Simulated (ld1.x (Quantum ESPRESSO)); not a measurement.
# Br, PAW: a sweep of the rcutus of the p waves

Aim: generate and test one potential in full, then change the rcutus of the p waves and see what happens to hardness, ghosts and transferability.

The numbers are computed with ld1.x (Quantum ESPRESSO) 7.5 (LDA (PZ), scalar-relativistic, spin-unpolarised reference atom).

1 further run of the same task is left out (it didn't finish).

### 1 The atom and the settings

Typed settings, in words:

| Quantity | Value |
| --- | --- |
| element | bromine (Br, Z = 35) |
| type | PAW |
| frozen core | [Ne] |
| valence charge | 25 |
| reference configuration | 3s2 3p6 3d10 4s1.75 4p5.25 |
| partial waves | 3s (bound): rcut 0.75, rcutus 0.90 bohr; 4s (bound): rcut 0.75, rcutus 0.90 bohr; 3p (bound): rcut 0.75, rcutus 1.00 bohr; 4p (bound): rcut 0.75, rcutus 1.00 bohr; 3d (bound): rcut 1.15, rcutus 1.30 bohr; 3d channel at -3.8 Ry: rcut 1.15, rcutus 1.30 bohr |
| local potential | all-electron potential smoothed inside 1.10 bohr (lloc = -2) |
| core correction | Bessel-smoothed model core inside 0.70 bohr |
| augmentation charge | PSQ, radius 0.55 bohr |

An earlier all-electron run gives the scale for the radii.

All-electron outer shells of the reference configuration (LDA (PZ), scalar-relativistic, ld1.x):

```tsv
shell	level (eV)	outermost node (bohr)	outermost maximum (bohr)
2s	-1730.95	0.06	0.16
2p	-1528.25	–	0.13
3s	-237.59	0.23	0.48
3p	-173.60	0.21	0.48
3d	-67.39	–	0.43
4s	-20.53	0.67	1.41
4p	-8.16	0.70	1.66
```

### 2 The first potential

File Br.in:

```
 &input
   title='Br', zed=35., rel=1, dft='PZ', iswitch=3,
   config='[Ar] 3d10 4s1.75 4p5.25',
   nld=3, rlderiv=1.40, eminld=-19.0, emaxld=5.0, deld=0.04
 /
 &inputp
   pseudotype=3, lpaw=.true., tm=.true., lloc=-2, rcloc=1.10,
   nlcc=.true., new_core_ps=.true., rcore=0.70,
   which_augfun='PSQ', rmatch_augfun=0.55,
   file_pseudopw='Br.UPF', file_wfcaegen='ae.wfc', file_wfcncgen='nc.wfc', file_beta='beta', file_chi='chi', file_wfcusgen='us.wfc'
 /
6
3S  1  0   2.00   0.00  0.75  0.90  0.0
4S  2  0   1.75   0.00  0.75  0.90  0.0
3P  2  1   6.00   0.00  0.75  1.00  0.0
4P  3  1   5.25   0.00  0.75  1.00  0.0
3D  3  2  10.00   0.00  1.15  1.30  0.0
3D  3  2   0.00  -3.80  1.15  1.30  0.0
 &test
   configts(1)='3s2 3p6 3d10 4s1.75 4p5.25'
 /
```

Launch:

```sh
$ ld1.x < Br.in > Br.out
```

What the program wrote to Br.out (without the banner and most projector matrices):

```text
     Program LD1 v.7.5
     --------------------------- All-electron run ----------------------------

     Br
     scalar relativistic calculation

     atomic number is 35.00
     dft =PZ   lsd =0 sic =0 latt =0  beta=0.20 tr2=1.0E-14
     Exchange-correlation= PZ
                           (   1   1   0   0   0   0   0)
     mesh =1213 r(mesh) =  98.95369 a.u. xmin = -7.00 dx = 0.01250
     1 Ry =  13.60569312 eV, c = 137.03599908

     n l     nl                  e(Ry)          e(Ha)          e(eV)
     1 0     1S 1( 2.00)      -977.2634      -488.6317    -13296.3463
     2 0     2S 1( 2.00)      -127.2223       -63.6111     -1730.9475
     2 1     2P 1( 6.00)      -112.3246       -56.1623     -1528.2538
     3 0     3S 1( 2.00)       -17.4628        -8.7314      -237.5932
     3 1     3P 1( 6.00)       -12.7597        -6.3798      -173.6043
     3 2     3D 1(10.00)        -4.9529        -2.4765       -67.3881
     4 0     4S 1( 1.75)        -1.5086        -0.7543       -20.5254
     4 1     4P 1( 5.25)        -0.5996        -0.2998        -8.1580

     final scf error:  5.4E-15 reached in  27 iterations

     Etot =   -5206.000239 Ry,   -2603.000120 Ha,  -70831.241652 eV

     Ekin =    5316.812977 Ry,    2658.406488 Ha,   72338.925754 eV
     Encl =  -12559.300554 Ry,   -6279.650277 Ha, -170877.989178 eV
     Eh   =    2213.938618 Ry,    1106.969309 Ha,   30122.169431 eV
     Exc  =    -177.451280 Ry,     -88.725640 Ha,   -2414.347659 eV

     normalization and overlap integrals

     s(1S/1S) =  1.000000  <r> =   0.0428  <r2> =    0.0025  r(max) =   0.0279
     s(2S/2S) =  1.000000  <r> =   0.1898  <r2> =    0.0425  r(max) =   0.1604
     s(2P/2P) =  1.000000  <r> =   0.1656  <r2> =    0.0336  r(max) =   0.1280
     s(3S/3S) =  1.000000  <r> =   0.5526  <r2> =    0.3514  r(max) =   0.4817
     s(3P/3P) =  1.000000  <r> =   0.5649  <r2> =    0.3741  r(max) =   0.4817
     s(3D/3D) =  1.000000  <r> =   0.5907  <r2> =    0.4332  r(max) =   0.4305
     s(4S/4S) =  1.000000  <r> =   1.6663  <r2> =    3.1914  r(max) =   1.4115
     s(4P/4P) =  1.000000  <r> =   2.0934  <r2> =    5.1738  r(max) =   1.6606

     ------------------------ End of All-electron run ------------------------

     --------------------- Generating PAW atomic setup --------------------

      Generating local potential from pseudized AE potential:
      Matching radius rcloc =   1.1000
      Enforcing V''(0)=0 (lloc=-2)

      Local pseudo, rcloc= 1.099 Estimated cut-off energy=    25.84 Ry

      Computing core charge for nlcc:

       r > 0.70 : true rho core
      Core charge pseudized with two Bessel functions
      Integrated core pseudo-charge :   0.06
      Wfc-us  3S rcutus= 0.900  Estimated cut-off energy=    66.94 Ry
      Wfc-us  4S rcutus= 0.900  Estimated cut-off energy=   137.00 Ry
      Wfc-us  3P rcutus= 0.995  Estimated cut-off energy=    86.62 Ry
      Wfc-us  4P rcutus= 0.995  Estimated cut-off energy=   164.38 Ry
      Wfc-us  3D rcutus= 1.310  Estimated cut-off energy=    71.26 Ry
      Wfc-us  3D rcutus= 1.310  Estimated cut-off energy=   118.07 Ry

     Required augmentation: PSQ   radius:    0.550000

     Q pseudized with Bessel functions
     Expected ecutrho=    1446.9044 due to l1=  2   l2=  2

     Estimated PAW energy = -940.559369 Ryd

     The PAW screened D coefficients
    -8.20010    -1.49696     0.00000     0.00000     0.00000     0.00000
    -1.49696    -1.53642     0.00000     0.00000     0.00000     0.00000
     0.00000     0.00000   -13.16410    -3.64874     0.00000     0.00000
     0.00000     0.00000    -3.64874    -5.19907     0.00000     0.00000
     0.00000     0.00000     0.00000     0.00000    -5.87491    -3.55932
     0.00000     0.00000     0.00000     0.00000    -3.55932    -3.89738

     The PAW descreened D coefficients (US)
   -14.18343    -5.95557     0.00000     0.00000     0.00000     0.00000
    -5.95557    -4.27491     0.00000     0.00000     0.00000     0.00000
     0.00000     0.00000    -8.20947    -5.68824     0.00000     0.00000
     0.00000     0.00000    -5.68824    -8.02632     0.00000     0.00000
     0.00000     0.00000     0.00000     0.00000     5.61506     1.38069
     0.00000     0.00000     0.00000     0.00000     1.38069    -3.56994

     ------------------- End of pseudopotential generation -------------------

     [... the all-electron block is printed once more ...]


     Computing logarithmic derivative in   1.40273

       Warning: n=1, l=0 expected 0 nodes, found 1
       Setting wfc to zero for this iteration
       (This warning will only be printed once per wavefunction)

     Computing logarithmic derivative in   1.40273
     Computing the partial wave expansion
     R is outside the sphere for l=    0 j= 0.00
     R is outside the sphere for l=    0 j= 0.00
     R is outside the sphere for l=    1 j= 0.00
     R is outside the sphere for l=    1 j= 0.00
     R is outside the sphere for l=    2 j= 0.00
     R is outside the sphere for l=    2 j= 0.00

     ---------------------- Testing the pseudopotential ----------------------

     Br
     scalar relativistic calculation

     atomic number is 35.00   valence charge is 25.00
     dft = SLA  PZ   NOGX NOGC   lsd =0 sic =0 latt =0  beta=0.20 tr2=1.0E-14
     mesh =1213 r(mesh) =  98.95369 xmin = -7.00 dx = 0.01250

     n l     nl             e AE (Ry)        e PS (Ry)    De AE-PS (Ry)
     1 0     3S   1( 2.00)      -17.46278      -17.46201       -0.00078
     2 1     3P   1( 6.00)      -12.75968      -12.75892       -0.00076
     3 2     3D   1(10.00)       -4.95293       -4.95219       -0.00075
     2 0     4S   1( 1.75)       -1.50859       -1.50852       -0.00007
     3 1     4P   1( 5.25)       -0.59960       -0.59954       -0.00006

     eps = 6.7E-15  iter =  6

     Etot =   -5206.000239 Ry,   -2603.000120 Ha,  -70831.241652 eV
     Etotps =  -940.559160 Ry,    -470.279580 Ha,  -12796.959301 eV

     Ekin =     910.107214 Ry,     455.053607 Ha,   12382.639468 eV
     Encl =   -2358.162173 Ry,   -1179.081087 Ha,  -32084.430864 eV
     Ehrt =     684.948889 Ry,     342.474444 Ha,    9319.204383 eV
     Ecxc =    -177.453090 Ry,     -88.726545 Ha,   -2414.372289 eV
     (Ecc =      -0.048905 Ry,      -0.024453 Ha,      -0.665388 eV)

     ---------------------- End of pseudopotential test ----------------------
```

Run time: 1.4 s. Hardware: 1 thread, shared host. This counts the later configuration tests of the new file too.

Partial waves on a coarse radial grid (AE all-electron, PS pseudo):

| r (bohr) | 3s AE | 3s PS |
| --- | --- | --- |
| 0.065 | -0.1907 | 0.4104 |
| 0.130 | -0.8217 | 0.7923 |
| 0.195 | -0.4112 | 1.1201 |
| 0.260 | 0.3291 | 1.3741 |
| 0.325 | 0.9555 | 1.5425 |
| 0.390 | 1.3381 | 1.6221 |
| 0.455 | 1.4957 | 1.6181 |
| 0.520 | 1.4928 | 1.5434 |
| 0.585 | 1.3919 | 1.4154 |
| 0.650 | 1.2414 | 1.2545 |
| 0.715 | 1.0732 | 1.0805 |
| 0.780 | 0.9070 | 0.9098 |
| 0.845 | 0.7535 | 0.7538 |
| 0.910 | 0.6177 | 0.6177 |
| 0.975 | 0.5011 | 0.5011 |
| 1.040 | 0.4031 | 0.4031 |
| 1.105 | 0.3220 | 0.3220 |
| 1.170 | 0.2557 | 0.2557 |
| 1.235 | 0.2022 | 0.2022 |
| 1.300 | 0.1592 | 0.1592 |
| 1.365 | 0.1249 | 0.1249 |
| 1.430 | 0.0977 | 0.0977 |
| 1.495 | 0.0763 | 0.0763 |
| 1.560 | 0.0593 | 0.0593 |
| 1.625 | 0.0461 | 0.0461 |
| 1.690 | 0.0358 | 0.0358 |

### 3 Testing the new file in other configurations

File Br.test.in:

```
 &input
   title='Br', zed=35., rel=1, dft='PZ', iswitch=2,
   config='[Ar] 3d10 4s1.75 4p5.25'
 /
 &test
   file_pseudo='Br.UPF', nconf=10,
   configts(1)='3s2 3p6 3d10 4s1.75 4p5.25',
   configts(2)='3s2 3p6 3d10 4s2 4p5',
   configts(3)='3s2 3p6 3d10 4s2 4p4',
   configts(4)='3s2 3p6 3d10 4s2 4p3',
   configts(5)='3s2 3p5 3d10 4s2 4p5',
   configts(6)='3s2 3p6 3d10 4s1 4p5',
   configts(7)='3s2 3p6 3d10 4s2 4p2',
   configts(8)='3s2 3p6 3d10 4s2 4p5.3',
   configts(9)='3s2 3p6 3d10 4s1.75 4p5.25', lsdts(9)=1,
   configts(10)='3s2 3p6 3d10 4s2 4p5', lsdts(10)=1
 /
```

Launch:

```sh
$ ld1.x < Br.test.in > Br.test.out
```

Br.test.out, the pseudopotential blocks, each with the warnings that came before it (excerpt; [...] marks lines left out):

```text
     Warning: n=1, l=0 expected 0 nodes, found 1
     ---------------------- Testing the pseudopotential ----------------------

     Br
     scalar relativistic calculation

     atomic number is 35.00   valence charge is 25.00
     dft =SLA  PZ   NOGX NOGC   lsd =0 sic =0 latt =0  beta=0.20 tr2=1.0E-14
     mesh =1213 r(mesh) =  98.95369 xmin = -7.00 dx = 0.01250

     n l     nl             e AE (Ry)        e PS (Ry)    De AE-PS (Ry)
     1 0     3S   1( 2.00)      -17.46278      -17.46201       -0.00078
     2 1     3P   1( 6.00)      -12.75968      -12.75892       -0.00076
     3 2     3D   1(10.00)       -4.95293       -4.95219       -0.00075
     2 0     4S   1( 1.75)       -1.50859       -1.50852       -0.00007
     3 1     4P   1( 5.25)       -0.59960       -0.59954       -0.00006

     eps = 6.7E-15  iter =  6

     Etot =   -5206.000239 Ry,   -2603.000120 Ha,  -70831.241652 eV
     Etotps =  -940.559160 Ry,    -470.279580 Ha,  -12796.959300 eV

     Ekin =     910.107214 Ry,     455.053607 Ha,   12382.639469 eV
     Encl =   -2358.162173 Ry,   -1179.081087 Ha,  -32084.430863 eV
     Ehrt =     684.948889 Ry,     342.474444 Ha,    9319.204382 eV
     Ecxc =    -177.453090 Ry,     -88.726545 Ha,   -2414.372289 eV
     (Ecc =      -0.048905 Ry,      -0.024453 Ha,      -0.665388 eV)

     ---------------------- End of pseudopotential test ----------------------

     Warning: n=2, l=1 expected 0 nodes, found 1
     ---------------------- Testing the pseudopotential ----------------------

     Br
     [...]
     n l     nl             e AE (Ry)        e PS (Ry)    De AE-PS (Ry)
     1 0     3S   1( 2.00)      -17.43367      -17.43289       -0.00078
     2 1     3P   1( 6.00)      -12.73074      -12.72998       -0.00077
     3 2     3D   1(10.00)       -4.92448       -4.92372       -0.00076
     2 0     4S   1( 2.00)       -1.49361       -1.49353       -0.00007
     3 1     4P   1( 5.00)       -0.58851       -0.58845       -0.00006

     eps = 1.6E-15  iter = 57

     Etot =   -5206.226989 Ry,   -2603.113494 Ha,  -70834.326738 eV
     Etotps =  -940.785918 Ry,    -470.392959 Ha,  -12800.044491 eV
     dEtot_ae =      -0.226750 Ry
     dEtot_ps =      -0.226757 Ry,   Delta E=       0.000008 Ry

     [...]
     ---------------------- End of pseudopotential test ----------------------
```

8 tests gave no usable energy difference (3s2 3p6 3d10 4s2 4p4; 3s2 3p6 3d10 4s2 4p3; 3s2 3p5 3d10 4s2 4p5; 3s2 3p6 3d10 4s1 4p5; others); the test run stopped with "negative rho".

The tests as a table, with energies relative to 3s2 3p6 3d10 4s1.75 4p5.25. A star marks tests that logged a warning.

```tsv
valence configuration	charge	ΔE all-electron (eV)	error AE − PS (meV)
3s2 3p6 3d10 4s2 4p5 *	0	-3.085	+0.1
```

### 4 Scattering by logarithmic derivatives

Taken from the files of the generation run. The phase is arctan(r·u′/u) with u = r·R, unwrapped, with energies in Ry. A pole is an energy at which the radial function vanishes at the test radius. The pseudo phase is shifted by a multiple of π to meet the all-electron one at the reference energy. Levels narrower than the energy grid can be missing from the poles. The last column is the largest difference on the grid between −1 and +1 Ry.

| channel | radius (bohr) | reference (Ry) | poles AE | poles PS | window around the reference with phases within 0.05 rad (Ry) | largest difference near zero (rad) |
| --- | --- | --- | --- | --- | --- | --- |
| s | 1.40 | -1.51 | -17.37 | -17.37 | the whole range | 0.000 |
| p | 1.40 | -0.60 | -12.61 | -12.60 | the whole range | 0.000 |
| d | 1.40 | -4.95 | -4.61 | -4.61 | below 3.8 | 0.002 |

Phases (rad) along the scan:

| E (Ry) | d AE | d PS | s AE | s PS |
| --- | --- | --- | --- | --- |
| -19.00 | 1.404 | 1.404 | 1.365 | 1.365 |
| -18.04 | 1.399 | 1.399 | 1.311 | 1.311 |
| -17.08 | 1.394 | 1.394 | -1.690 | -1.690 |
| -16.12 | 1.388 | 1.388 | -1.747 | -1.747 |
| -15.16 | 1.382 | 1.382 | -1.765 | -1.765 |
| -14.20 | 1.375 | 1.375 | -1.779 | -1.779 |
| -13.24 | 1.367 | 1.367 | -1.792 | -1.792 |
| -12.28 | 1.358 | 1.358 | -1.806 | -1.806 |
| -11.32 | 1.347 | 1.347 | -1.821 | -1.821 |
| -10.36 | 1.334 | 1.334 | -1.839 | -1.839 |
| -9.40 | 1.318 | 1.318 | -1.860 | -1.860 |
| -8.44 | 1.296 | 1.296 | -1.886 | -1.885 |
| -7.48 | 1.263 | 1.263 | -1.918 | -1.918 |
| -6.52 | 1.196 | 1.196 | -1.962 | -1.962 |
| -5.56 | 0.868 | 0.868 | -2.021 | -2.021 |
| -4.60 | -1.577 | -1.577 | -2.109 | -2.109 |
| -3.64 | -1.767 | -1.767 | -2.250 | -2.250 |
| -2.68 | -1.837 | -1.837 | -2.499 | -2.499 |
| -1.72 | -1.893 | -1.893 | -2.957 | -2.957 |
| -0.76 | -1.954 | -1.953 | -3.581 | -3.581 |
| 0.20 | -2.033 | -2.032 | -4.042 | -4.042 |
| 1.16 | -2.149 | -2.147 | -4.293 | -4.293 |
| 2.12 | -2.341 | -2.333 | -4.436 | -4.436 |
| 3.08 | -2.692 | -2.667 | -4.527 | -4.527 |
| 4.04 | -3.276 | -3.222 | -4.589 | -4.589 |
| 5.00 | -3.847 | -3.789 | -4.635 | -4.635 |

### 5 Cutoff and ghost test in a Bessel basis

This step uses the generator's waves and projectors in a separate script. Basis: spherical Bessel functions vanishing at 20 bohr, q² up to the cutoff; potential fixed at the reference.

All-electron valence levels (Ry): 3s -17.4628, 4s -1.5086, 3p -12.7597, 4p -0.5996, 3d -4.9529. The lowest levels of each channel (Ry) by cutoff; the last column sums, over occupied levels, occupation times the distance from the level at 400 Ry. A positive value at high cutoff is not a bound level.

| cutoff (Ry) | s #1 | s #2 | p #1 | p #2 | d #1 | f #1 | Σ f·Δε (mRy) |
| --- | --- | --- | --- | --- | --- | --- | --- |
| 8 | -11.5478 | -0.5392 | -4.3464 | -0.0266 | -1.0802 | 0.1184 | 105742.3 |
| 18 | -15.7142 | -1.0270 | -9.6169 | -0.1842 | -4.0723 | 0.1184 | 34184.7 |
| 35 | -17.1739 | -1.3038 | -12.2441 | -0.3423 | -4.8604 | 0.1184 | 6306.0 |
| 55 | -17.4380 | -1.4166 | -12.6826 | -0.4040 | -4.9486 | 0.1184 | 1744.0 |
| 90 | -17.4613 | -1.4939 | -12.7575 | -0.4923 | -4.9525 | 0.1184 | 610.0 |
| 140 | -17.4626 | -1.5083 | -12.7593 | -0.5967 | -4.9529 | 0.1184 | 19.8 |
| 200 | -17.4627 | -1.5085 | -12.7596 | -0.5989 | -4.9529 | 0.1184 | 5.3 |
| 230 | -17.4628 | -1.5086 | -12.7597 | -0.5994 | -4.9529 | 0.1184 | 1.6 |
| 300 | -17.4628 | -1.5086 | -12.7597 | -0.5996 | -4.9529 | 0.1184 | 0.7 |
| 400 | -17.4628 | -1.5087 | -12.7597 | -0.5997 | -4.9529 | 0.1184 | 0.0 |

The sum stays within 10 mRy from 200 Ry and within 1 mRy from 300 Ry. The sum leaves out empty levels, which can need more. Ghost test: no level below the all-electron spectrum of its channel (s, p, d, f tested).

### 6 Now with rcutus of the p waves (bohr) = 0.66

Changes to Br.in since step 2:

```diff
@@ -14,4 +14,4 @@
 4S  2  0   1.75   0.00  0.75  0.90  0.0
-3P  2  1   6.00   0.00  0.75  1.00  0.0
-4P  3  1   5.25   0.00  0.75  1.00  0.0
+3P  2  1   6.00   0.00  0.62  0.66  0.0
+4P  3  1   5.25   0.00  0.62  0.66  0.0
 3D  3  2  10.00   0.00  1.15  1.30  0.0
```

Launch:

```sh
$ ld1.x < Br.in > Br.out
```

Output in Br.out (without the banner and most projector matrices):

```text
     Program LD1 v.7.5
     [... all-electron run as in step 2 ...]


     --------------------- Generating PAW atomic setup --------------------

      Generating local potential from pseudized AE potential:
      Matching radius rcloc =   1.1000
      Enforcing V''(0)=0 (lloc=-2)

      Local pseudo, rcloc= 1.099 Estimated cut-off energy=    25.84 Ry

      Computing core charge for nlcc:

       r > 0.70 : true rho core
      Core charge pseudized with two Bessel functions
      Integrated core pseudo-charge :   0.06
      Wfc-us  3S rcutus= 0.900  Estimated cut-off energy=    66.94 Ry
      Wfc-us  4S rcutus= 0.900  Estimated cut-off energy=   137.00 Ry
      Wfc-us  3P rcutus= 0.667  Estimated cut-off energy=   179.62 Ry
      Wfc-us  4P rcutus= 0.667  Estimated cut-off energy=   242.32 Ry
      Wfc-us  3D rcutus= 1.310  Estimated cut-off energy=    71.26 Ry
      Wfc-us  3D rcutus= 1.310  Estimated cut-off energy=   118.07 Ry

     Required augmentation: PSQ   radius:    0.550000

     Q pseudized with Bessel functions
     Expected ecutrho=    1446.9044 due to l1=  2   l2=  2

     Estimated PAW energy = -940.559368 Ryd

     The PAW screened D coefficients
    -8.20010    -1.49696     0.00000     0.00000     0.00000     0.00000
    -1.49696    -1.53642     0.00000     0.00000     0.00000     0.00000
     0.00000     0.00000   -17.83570    -4.16189     0.00000     0.00000
     0.00000     0.00000    -4.16189    -1.08048     0.00000     0.00000
     0.00000     0.00000     0.00000     0.00000    -5.87491    -3.55932
     0.00000     0.00000     0.00000     0.00000    -3.55932    -3.89738

     The PAW descreened D coefficients (US)
   -14.16543    -5.94902     0.00000     0.00000     0.00000     0.00000
    -5.94902    -4.27220     0.00000     0.00000     0.00000     0.00000
     0.00000     0.00000   -19.00366    -4.47790     0.00000     0.00000
     0.00000     0.00000    -4.47790    -1.16818     0.00000     0.00000
     0.00000     0.00000     0.00000     0.00000     5.64781     1.39891
     0.00000     0.00000     0.00000     0.00000     1.39891    -3.57409

     ------------------- End of pseudopotential generation -------------------

     [... all-electron run as in step 2 ...]


     Computing logarithmic derivative in   1.40273

       Warning: n=1, l=0 expected 0 nodes, found 1
       Setting wfc to zero for this iteration
       (This warning will only be printed once per wavefunction)

     Computing logarithmic derivative in   1.40273
     Computing the partial wave expansion
     R is outside the sphere for l=    0 j= 0.00
     R is outside the sphere for l=    0 j= 0.00
     R is outside the sphere for l=    1 j= 0.00
     R is outside the sphere for l=    1 j= 0.00
     R is outside the sphere for l=    2 j= 0.00
     R is outside the sphere for l=    2 j= 0.00

     ---------------------- Testing the pseudopotential ----------------------

     Br
     scalar relativistic calculation

     atomic number is 35.00   valence charge is 25.00
     dft = SLA  PZ   NOGX NOGC   lsd =0 sic =0 latt =0  beta=0.20 tr2=1.0E-14
     mesh =1213 r(mesh) =  98.95369 xmin = -7.00 dx = 0.01250

     n l     nl             e AE (Ry)        e PS (Ry)    De AE-PS (Ry)
     1 0     3S   1( 2.00)      -17.46278      -17.46200       -0.00078
     2 1     3P   1( 6.00)      -12.75968      -12.75891       -0.00077
     3 2     3D   1(10.00)       -4.95293       -4.95218       -0.00075
     2 0     4S   1( 1.75)       -1.50859       -1.50851       -0.00007
     3 1     4P   1( 5.25)       -0.59960       -0.59954       -0.00006

     eps = 9.0E-15  iter =  7

     Etot =   -5206.000239 Ry,   -2603.000120 Ha,  -70831.241652 eV
     Etotps =  -940.559154 Ry,    -470.279577 Ha,  -12796.959208 eV

     Ekin =     910.111266 Ry,     455.055633 Ha,   12382.694595 eV
     Encl =   -2358.166305 Ry,   -1179.083152 Ha,  -32084.487074 eV
     Ehrt =     684.949041 Ry,     342.474521 Ha,    9319.206462 eV
     Ecxc =    -177.453156 Ry,     -88.726578 Ha,   -2414.373190 eV
     (Ecc =      -0.048905 Ry,      -0.024453 Ha,      -0.665388 eV)

     ---------------------- End of pseudopotential test ----------------------
```

It took 1.2 s on 1 thread, shared host. This counts the later configuration tests of the new file too.

The new file went through the configuration test as well (its log is not shown).

7 tests gave no usable energy difference (3s2 3p6 3d10 4s2 4p3; 3s2 3p5 3d10 4s2 4p5; 3s2 3p6 3d10 4s1 4p5; 3s2 3p6 3d10 4s2 4p2; others); the test run stopped with "negative rho".

Energies count from the reference configuration 3s2 3p6 3d10 4s1.75 4p5.25; the error is all-electron less pseudo. A star marks tests that logged a warning.

| valence configuration | charge | ΔE all-electron (eV) | error AE − PS (meV) |
| --- | --- | --- | --- |
| 3s2 3p6 3d10 4s2 4p5 * | 0 | -3.085 | +0.2 |
| 3s2 3p6 3d10 4s2 4p4 | +1 | 9.623 | -1.1 |

With this change the loose cutoff goes from 200 Ry to 230 Ry, the largest error in the tests that it solved is -1.1 meV (3s2 3p6 3d10 4s2 4p4) and there is no bound ghost.

[end of part 1 of 2]
